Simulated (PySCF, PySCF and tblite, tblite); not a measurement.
# C₄H₉FGe: a scan of ring puckering

Aim: follow energy and NMR parameters of C₄H₉FGe (`[CH3][Ge]1([F])[CH2]C[CH2]1`) along ring puckering.

Computed with tblite 0.8.0 (tight binding) and PySCF 2.14.0 (DFT, with response routines of our own); each step states its level. Atoms count from 0 throughout.

## Step 1: The molecule as given

15 atoms, charge 0, multiplicity 1; geometry from: force field or distance geometry start.

Bonds of the start (Å): C0–Ge1 1.95, C0–H6 1.10, C0–H7 1.11, C0–H8 1.11, C3–C4 1.54, C3–H10 1.10, C3–H9 1.11, C4–C5 1.52, C4–H11 1.11, C4–H12 1.11, C5–H13 1.11, C5–H14 1.11, Ge1–C3 1.93, Ge1–C5 1.94, Ge1–F2 1.77.

## Step 2: GFN2-xTB relaxation, start minimum

What the job is given:

```
{"job": {"xc": "GFN2-xTB", "basis": "xTB", "kind": "relax"}, "charge": 0, "multiplicity": 1}
C      2.208000     0.485600     0.096400
Ge     0.643800    -0.677300     0.149200
F      0.938000    -2.393500     0.456800
C     -0.699300    -0.301500    -1.185900
C     -1.722900     0.230100    -0.169600
C     -0.885600     0.051100     1.085200
H      2.878500     0.162500    -0.720000
H      2.740600     0.448200     1.072200
H      1.872800     1.526200    -0.094000
H     -1.051500    -1.239300    -1.671300
H     -0.361600     0.466800    -1.895500
H     -2.644200    -0.396600    -0.149700
H     -1.958900     1.303700    -0.356100
H     -0.633200     1.019900     1.570400
H     -1.329000    -0.678000     1.790000
```

Launch:

```
> OMP_NUM_THREADS=1 python ens_run.py task.json out
```

The driver reads the study from task.json and runs its stages one after another.

What it wrote:

```text
step      E/eV     max force
  0    -538.71419    2.465
  1    -538.89330    0.721
  2    -538.96929    0.809
  3    -539.04299    0.677
  4    -539.10532    0.514
  5    -539.13967    0.468
  6    -539.15682    0.327
  7    -539.16658    0.191
  8    -539.17257    0.201
  9    -539.17735    0.185
 10    -539.18175    0.176
 11    -539.18623    0.153
 12    -539.19104    0.164
 13    -539.19633    0.187
 14    -539.20177    0.170
 15    -539.20653    0.134
 16    -539.21040    0.149
 17    -539.21409    0.144
 18    -539.21859    0.261
 19    -539.22426    0.333
 20    -539.22991    0.303
 21    -539.23413    0.185
 22    -539.23744    0.166
 23    -539.24043    0.204
 24    -539.24309    0.196
 25    -539.24542    0.149
 26    -539.24740    0.105
 27    -539.24941    0.117
 28    -539.25180    0.168
 29    -539.25430    0.159
 30    -539.25628    0.132
 31    -539.25780    0.093
 32    -539.25966    0.149
 33    -539.26254    0.230
 34    -539.26601    0.226
 35    -539.26865    0.118
 36    -539.26982    0.071
 37    -539.27018    0.052
 38    -539.27046    0.063
 39    -539.27075    0.048
 40    -539.27093    0.032
 41    -539.27104    0.026
 42    -539.27111    0.025
 43    -539.27120    0.022
 44    -539.27127    0.024
 45    -539.27134    0.028
 46    -539.27142    0.028
 47    -539.27155    0.029
 48    -539.27178    0.042
 49    -539.27218    0.054
 50    -539.27285    0.083
 51    -539.27367    0.099
 52    -539.27443    0.072
 53    -539.27517    0.068
 54    -539.27602    0.089
 55    -539.27724    0.124
 56    -539.27896    0.165
 57    -539.28075    0.135
 58    -539.28217    0.079
 59    -539.28309    0.079
 60    -539.28286    0.112
 61    -539.28395    0.068
 62    -539.28416    0.032
 63    -539.28432    0.015
 64    -539.28435    0.019
 65    -539.28439    0.016
 66    -539.28443    0.010
 67    -539.28445    0.010
 68    -539.28448    0.009
 69    -539.28449    0.007
 70    -539.28450    0.007
 71    -539.28450    0.004
 72    -539.28450    0.002
```

The energy fell by 0.570 eV, and the atoms moved 0.32 Å (root mean square).

## Step 3: Relaxed scan, ring puckering

What the job is given:

```
{"job": {"xc": "GFN2-xTB", "basis": "xTB", "coordinate": [["t", [1, 3, 4, 5], 1]], "kind": "drive"}, "charge": 0, "multiplicity": 1}
C      2.393287     0.539853     0.102908
Ge     0.662072    -0.471725     0.126170
F      1.204414    -2.157179     0.438812
C     -0.831588    -0.395933    -1.231374
C     -1.705966     0.323368    -0.188491
C     -1.020282    -0.016949     1.147018
H      3.030672     0.144271    -0.681516
H      2.891805     0.421280     1.059736
H      2.201834     1.591279    -0.079737
H     -1.204694    -1.394908    -1.449133
H     -0.717880     0.140157    -2.169514
H     -2.748722     0.008413    -0.221131
H     -1.673051     1.399905    -0.357445
H     -1.039930     0.785207     1.879552
H     -1.446383    -0.909048     1.602231
```

What it wrote:

```text
point  coordinate     E/eV
  0    -16.200     -539.28230
  1     -8.200     -539.26885
  2     -0.100     -539.25799
  3      8.100     -539.25917
  4     16.100     -539.26546
  5     23.600     -539.25852
  6     30.800     -539.21841
  7     37.500     -539.12633
```

The highest point is number 7, 3.6 kcal/mol above the first.

## Step 4: Relaxed scan, ring puckering

job is that of step 3.

What it wrote:

```text
point  coordinate     E/eV
  0    -23.700     -539.28012
  1    -30.900     -539.24350
  2    -37.700     -539.15605
```

The highest point is number 2, 2.9 kcal/mol above the first.

## Step 5: Shieldings, coordinate held at -37.7: PBE0/pcSseg-1

What the job is given:

```
{"job": {"kind": "nmr", "xc": "PBE0", "basis": "pcSseg-1", "every": 1, "pop": false}, "charge": 0, "multiplicity": 1}
C      2.263468     0.627680     0.064140
Ge     0.668348    -0.582412     0.141278
F      1.412061    -2.205427     0.446725
C     -0.868846    -0.518323    -1.173756
C     -1.499530     0.471754    -0.191372
C     -1.072395    -0.145750     1.139420
H      2.921689     0.301496    -0.735030
H      2.798371     0.577737     1.007245
H      1.946116     1.647842    -0.120370
H     -1.405554    -1.463021    -1.178242
H     -0.765578    -0.159372    -2.194612
H     -2.583176     0.555199    -0.300460
H     -1.069032     1.465722    -0.312526
H     -1.116412     0.516238     1.999522
H     -1.622446    -1.058171     1.349551
```

What it wrote:

```text
coarse grid: 55688 points
cycle   1  E = -2333.7659366323  dE = -3.071e-01  |g| = 1.115e+00  |ddm| = 3.472e+00
cycle   2  E = -2333.5865868877  dE =  1.793e-01  |g| = 1.537e+00  |ddm| = 1.646e+00
cycle   3  E = -2333.9032026447  dE = -3.166e-01  |g| = 2.246e-01  |ddm| = 1.151e+00
cycle   4  E = -2333.9102831670  dE = -7.081e-03  |g| = 7.785e-02  |ddm| = 1.914e-01
cycle   5  E = -2333.9112751883  dE = -9.920e-04  |g| = 1.104e-02  |ddm| = 6.531e-02
cycle   6  E = -2333.9113046420  dE = -2.945e-05  |g| = 4.578e-03  |ddm| = 1.588e-02
cycle   7  E = -2333.9113100649  dE = -5.423e-06  |g| = 8.459e-04  |ddm| = 4.429e-03
final grid: 117824 points
cycle   8  E = -2333.9112870950  dE = -1.708e-09  |g| = 1.039e-03  |ddm| = 2.272e-03
cycle   9  E = -2333.9112869130  dE =  1.821e-07  |g| = 1.442e-03  |ddm| = 2.278e-03
cycle  10  E = -2333.9112873487  dE = -4.357e-07  |g| = 1.298e-04  |ddm| = 1.198e-03
cycle  11  E = -2333.9112873520  dE = -3.361e-09  |g| = 3.969e-05  |ddm| = 1.337e-04
cycle  12  E = -2333.9112873522  dE = -1.764e-10  |g| = 3.125e-06  |ddm| = 2.527e-05
converged SCF energy = -2333.9112873522

GIAO shielding tensors (ppm)
atom      isotropic    diamagn.    paramagn.     s11        s22        s33       span
  0 C      184.115     252.958     -68.843    176.340    179.864    196.140     19.800
  1 Ge    1213.715    2754.296   -1540.581   1108.026   1201.940   1331.179    223.153
  2 F      323.249     476.376    -153.126    259.860    344.075    365.814    105.954
  3 C      145.577     253.894    -108.317    100.740    166.334    169.657     68.917
  4 C      166.802     250.627     -83.825    160.092    169.163    171.150     11.058
  5 C      143.575     253.593    -110.018     97.950    164.006    168.768     70.818
  6 H       30.728      28.904       1.824     25.923     27.812     38.448     12.525
  7 H       30.723      28.901       1.821     25.918     27.797     38.454     12.536
  8 H       31.088      31.140      -0.052     25.544     29.037     38.684     13.140
  9 H       29.408      31.606      -2.199     26.425     27.110     34.688      8.264
 10 H       29.650      31.257      -1.607     24.642     26.408     37.902     13.260
 11 H       29.560      29.685      -0.126     24.988     26.057     37.634     12.646
 12 H       30.387      32.236      -1.849     26.335     28.666     36.161      9.825
 13 H       29.570      31.207      -1.637     24.604     26.372     37.734     13.130
 14 H       29.344      31.573      -2.229     26.396     27.077     34.560      8.163
```

Wall time 26 s (1 thread of Arm Neoverse V1, shared host); peak memory 0.76 GiB.

This run: HOMO -7.75 eV, LUMO 0.57 eV; dipole 2.81 D.

Orbitals, density, ELF and potential are computed afterwards from the orbital file.

Frontier orbitals at PBE0/pcSseg-1, with the share of their density that lies nearest to each atom:

```csv
orbital,energy (eV),lies on
HOMO,-7.75,C5 30 %; Ge1 20 %; C3 19 %
LUMO,0.57,"Ge1 18 %; C0 12 %; H6, H7, H8 about 9 % each"
```

ELF in a plane through or near 6 of the atoms.

Ten even steps from ' ' (0.00) to '@' (1.00):
```
                                                        
                                                        
                                                        
                            ::**##++..                  
                          ..%%@@@@@@**                  
          ..::::          ::%%@@@@@@**..                
        ==@@@@@@++      ..--**@@@@%%==..                
        %%@@@@@@%%::..::--++**==..====..                
        ##@@@@@@%%++++==--++****++%%**..                
        ..++##**::####::....::--**##++++****--          
        ..++%%**::##%%::....::--****++**##**--          
      ..##@@@@@@%%++======++##**++%%++....              
      ..%%@@@@@@%%::..::--**##--..====..                
        ==@@@@@@++    ..::--##%%%%##==..                
            ::..          ::%%@@@@@@++                  
                          ..%%@@@@@@==                  
                            ::****--                    
                                                        
                                                        
                                                        
```
The map spans 11.0 Å across and 9.5 Å up, centred on the molecule. Atoms in the plane (x, y in Å): C0 (-2.3, 0.0), C3 (1.0, -1.2), H6 (-2.9, -0.9), H7 (-2.9, 0.9), H10 (0.9, -2.1), H13 (0.9, 2.1).

On the surface of density 0.002 e/bohr³ the electrostatic potential runs from -1.66 V near F2 to 1.07 V near H12.

## Step 6: Shieldings, coordinate held at -8.2: PBE0/pcSseg-1

What the job is given:

```
{"job": {"kind": "nmr", "xc": "PBE0", "basis": "pcSseg-1", "every": 1, "pop": false}, "charge": 0, "multiplicity": 1}
C      2.445211     0.481674     0.111656
Ge     0.658706    -0.428712     0.117586
F      1.107389    -2.139221     0.424680
C     -0.813440    -0.315185    -1.256496
C     -1.780330     0.219557    -0.177823
C     -1.002291     0.070097     1.147551
H      3.064012     0.051076    -0.668970
H      2.928089     0.328718     1.071416
H      2.318669     1.543355    -0.067741
H     -1.114949    -1.288741    -1.636958
H     -0.688101     0.354676    -2.102868
H     -2.717457    -0.334120    -0.162997
H     -2.013407     1.267450    -0.364569
H     -0.990939     0.972830     1.752427
H     -1.381484    -0.744674     1.760715
```

What it wrote:

```text
coarse grid: 55688 points
cycle   1  E = -2333.7713684863  dE = -3.350e-01  |g| = 1.115e+00  |ddm| = 3.502e+00
cycle   2  E = -2333.6001414925  dE =  1.712e-01  |g| = 1.521e+00  |ddm| = 1.680e+00
cycle   3  E = -2333.9091546646  dE = -3.090e-01  |g| = 2.187e-01  |ddm| = 1.171e+00
cycle   4  E = -2333.9158876206  dE = -6.733e-03  |g| = 7.498e-02  |ddm| = 1.916e-01
cycle   5  E = -2333.9167919870  dE = -9.044e-04  |g| = 8.991e-03  |ddm| = 5.958e-02
cycle   6  E = -2333.9168095331  dE = -1.755e-05  |g| = 4.302e-03  |ddm| = 1.298e-02
cycle   7  E = -2333.9168143669  dE = -4.834e-06  |g| = 6.804e-04  |ddm| = 4.038e-03
final grid: 117824 points
cycle   8  E = -2333.9167839882  dE = -2.263e-08  |g| = 8.527e-04  |ddm| = 2.314e-03
cycle   9  E = -2333.9167838747  dE =  1.135e-07  |g| = 1.166e-03  |ddm| = 1.859e-03
cycle  10  E = -2333.9167841570  dE = -2.823e-07  |g| = 9.266e-05  |ddm| = 9.709e-04
cycle  11  E = -2333.9167841589  dE = -1.910e-09  |g| = 3.306e-05  |ddm| = 1.087e-04
cycle  12  E = -2333.9167841590  dE = -1.273e-10  |g| = 2.916e-06  |ddm| = 2.069e-05
converged SCF energy = -2333.9167841590

GIAO shielding tensors (ppm)
atom      isotropic    diamagn.    paramagn.     s11        s22        s33       span
  0 C      178.336     253.255     -74.920    165.161    175.134    194.712     29.552
  1 Ge    1158.649    2753.886   -1595.237   1065.933   1103.689   1306.324    240.391
  2 F      347.068     476.891    -129.822    315.930    357.319    367.956     52.026
  3 C      145.315     253.805    -108.490     91.681    164.435    179.829     88.148
  4 C      166.378     249.727     -83.349    148.134    174.401    176.600     28.466
  5 C      145.278     253.788    -108.510     91.601    164.464    179.767     88.166
  6 H       30.686      29.025       1.661     26.173     27.966     37.919     11.745
  7 H       30.687      29.030       1.656     26.174     27.967     37.919     11.746
  8 H       31.116      30.851       0.265     26.307     28.619     38.421     12.114
  9 H       28.886      30.987      -2.101     24.680     27.475     34.503      9.823
 10 H       29.260      31.385      -2.125     24.483     27.606     35.692     11.209
 11 H       29.590      29.990      -0.400     24.854     27.356     36.561     11.707
 12 H       29.675      31.015      -1.341     25.483     28.036     35.504     10.021
 13 H       29.255      31.381      -2.126     24.474     27.603     35.688     11.214
 14 H       28.882      30.982      -2.100     24.675     27.473     34.498      9.823
```

Wall time 19 s (1 thread of Arm Neoverse V1, shared host); peak memory 0.96 GiB.

This run: HOMO -7.73 eV, LUMO 0.75 eV; dipole 2.68 D.

## Step 7: Shieldings, coordinate held at 23.6: PBE0/pcSseg-1

What the job is given:

```
{"job": {"kind": "nmr", "xc": "PBE0", "basis": "pcSseg-1", "every": 1, "pop": false}, "charge": 0, "multiplicity": 1}
C      2.542287     0.307407     0.141491
Ge     0.635150    -0.329214     0.095929
F      0.831494    -2.085137     0.391676
C     -0.825523    -0.070767    -1.277995
C     -1.847628    -0.108414    -0.130129
C     -1.010297     0.304065     1.091370
H      3.106039    -0.200899    -0.634215
H      2.972175     0.068126     1.109006
H      2.582570     1.378214    -0.022441
H     -1.003763    -0.797321    -2.066015
H     -0.761082     0.919081    -1.725072
H     -2.205969    -1.128777     0.003642
H     -2.709248     0.538904    -0.299678
H     -0.992137     1.384188     1.220806
H     -1.319024    -0.154403     2.026789
```

What it wrote:

```text
coarse grid: 55688 points
cycle   1  E = -2333.7701034498  dE = -3.195e-01  |g| = 1.116e+00  |ddm| = 3.488e+00
cycle   2  E = -2333.5930747991  dE =  1.770e-01  |g| = 1.529e+00  |ddm| = 1.718e+00
cycle   3  E = -2333.9089234243  dE = -3.158e-01  |g| = 2.172e-01  |ddm| = 1.205e+00
cycle   4  E = -2333.9155886857  dE = -6.665e-03  |g| = 7.457e-02  |ddm| = 1.926e-01
cycle   5  E = -2333.9164700878  dE = -8.814e-04  |g| = 9.196e-03  |ddm| = 5.973e-02
cycle   6  E = -2333.9164888031  dE = -1.872e-05  |g| = 4.330e-03  |ddm| = 1.364e-02
cycle   7  E = -2333.9164936736  dE = -4.871e-06  |g| = 7.511e-04  |ddm| = 4.116e-03
final grid: 117824 points
cycle   8  E = -2333.9164787988  dE =  5.900e-09  |g| = 9.370e-04  |ddm| = 2.189e-03
cycle   9  E = -2333.9164786509  dE =  1.479e-07  |g| = 1.277e-03  |ddm| = 2.081e-03
cycle  10  E = -2333.9164790079  dE = -3.570e-07  |g| = 9.645e-05  |ddm| = 1.097e-03
cycle  11  E = -2333.9164790102  dE = -2.303e-09  |g| = 3.246e-05  |ddm| = 1.239e-04
cycle  12  E = -2333.9164790103  dE = -1.164e-10  |g| = 2.553e-06  |ddm| = 1.981e-05
converged SCF energy = -2333.9164790103

GIAO shielding tensors (ppm)
atom      isotropic    diamagn.    paramagn.     s11        s22        s33       span
  0 C      176.661     253.014     -76.353    163.116    171.957    194.909     31.793
  1 Ge    1149.924    2754.394   -1604.470   1072.713   1148.308   1228.751    156.038
  2 F      376.123     477.235    -101.112    342.935    385.298    400.137     57.203
  3 C      145.287     253.570    -108.283     99.160    165.467    171.234     72.074
  4 C      163.068     249.884     -86.815    146.362    170.445    172.398     26.036
  5 C      145.169     253.528    -108.359     98.961    165.283    171.263     72.302
  6 H       30.629      29.061       1.568     26.149     27.959     37.778     11.629
  7 H       30.626      29.064       1.561     26.136     27.966     37.774     11.638
  8 H       31.107      30.422       0.685     26.315     28.594     38.412     12.097
  9 H       29.392      30.787      -1.394     24.532     26.689     36.956     12.424
 10 H       29.437      31.759      -2.322     25.712     28.157     34.441      8.730
 11 H       29.286      30.997      -1.711     26.355     26.790     34.711      8.356
 12 H       29.547      29.691      -0.144     24.883     26.867     36.891     12.008
 13 H       29.424      31.749      -2.325     25.701     28.135     34.434      8.732
 14 H       29.385      30.797      -1.413     24.536     26.689     36.928     12.392
```

It took 19 s on 1 thread of Arm Neoverse V1, shared host; peak memory 0.86 GiB.

In short: HOMO -7.72 eV, LUMO 0.75 eV; dipole 2.67 D.

## Step 8: Shieldings, coordinate held at -23.7: PBE0/pcSseg-1

What the job is given:

```
{"job": {"kind": "nmr", "xc": "PBE0", "basis": "pcSseg-1", "every": 1, "pop": false}, "charge": 0, "multiplicity": 1}
C      2.373342     0.561039     0.094887
Ge     0.665197    -0.489688     0.127922
F      1.237652    -2.165296     0.445532
C     -0.838582    -0.423099    -1.220564
C     -1.666222     0.363380    -0.191806
C     -1.025700    -0.044605     1.144105
H      3.016843     0.180111    -0.691990
H      2.878633     0.456360     1.049953
H      2.155962     1.607528    -0.088238
H     -1.244489    -1.420017    -1.380338
H     -0.730289     0.065657    -2.184884
H     -2.731958     0.139702    -0.240397
H     -1.536950     1.433603    -0.352732
H     -1.055692     0.721245     1.914133
H     -1.474539    -0.953532     1.539557
```

What it wrote:

```text
coarse grid: 55688 points
cycle   1  E = -2333.7717716734  dE = -3.214e-01  |g| = 1.115e+00  |ddm| = 3.479e+00
cycle   2  E = -2333.6000661878  dE =  1.717e-01  |g| = 1.522e+00  |ddm| = 1.676e+00
cycle   3  E = -2333.9092015159  dE = -3.091e-01  |g| = 2.192e-01  |ddm| = 1.172e+00
cycle   4  E = -2333.9159358022  dE = -6.734e-03  |g| = 7.584e-02  |ddm| = 1.926e-01
cycle   5  E = -2333.9168694658  dE = -9.337e-04  |g| = 9.487e-03  |ddm| = 6.161e-02
cycle   6  E = -2333.9168897775  dE = -2.031e-05  |g| = 4.336e-03  |ddm| = 1.371e-02
cycle   7  E = -2333.9168946748  dE = -4.897e-06  |g| = 7.306e-04  |ddm| = 4.109e-03
final grid: 117824 points
cycle   8  E = -2333.9168891397  dE = -7.730e-09  |g| = 8.984e-04  |ddm| = 1.996e-03
cycle   9  E = -2333.9168890073  dE =  1.324e-07  |g| = 1.241e-03  |ddm| = 1.965e-03
cycle  10  E = -2333.9168893263  dE = -3.190e-07  |g| = 1.034e-04  |ddm| = 1.030e-03
cycle  11  E = -2333.9168893286  dE = -2.261e-09  |g| = 3.376e-05  |ddm| = 1.144e-04
cycle  12  E = -2333.9168893287  dE = -1.342e-10  |g| = 2.546e-06  |ddm| = 2.091e-05
converged SCF energy = -2333.9168893287

GIAO shielding tensors (ppm)
atom      isotropic    diamagn.    paramagn.     s11        s22        s33       span
  0 C      180.344     253.106     -72.761    169.047    177.033    194.953     25.905
  1 Ge    1171.181    2754.138   -1582.957   1079.602   1134.760   1299.181    219.578
  2 F      337.630     476.688    -139.058    295.266    358.108    359.515     64.249
  3 C      145.606     253.570    -107.964     96.071    164.352    176.396     80.324
  4 C      165.691     250.439     -84.748    153.634    170.991    172.449     18.815
  5 C      145.540     253.549    -108.009     96.067    164.259    176.294     80.228
  6 H       30.673      28.954       1.719     26.059     27.869     38.092     12.033
  7 H       30.673      28.962       1.711     26.054     27.878     38.088     12.035
  8 H       31.092      31.001       0.091     26.107     28.702     38.466     12.360
  9 H       29.041      31.184      -2.143     25.442     27.459     34.222      8.780
 10 H       29.459      31.195      -1.736     24.548     26.967     36.863     12.314
 11 H       29.632      29.760      -0.128     24.962     26.665     37.269     12.307
 12 H       29.947      31.791      -1.844     26.755     27.523     35.564      8.809
 13 H       29.459      31.202      -1.743     24.552     26.967     36.857     12.305
 14 H       29.045      31.196      -2.150     25.450     27.469     34.217      8.767
```

It took 19 s on 1 thread of Arm Neoverse V1, shared host; peak memory 0.77 GiB.

Key values: HOMO -7.78 eV, LUMO 0.69 eV; dipole 2.69 D.

(Continued in part 2 of 4.)
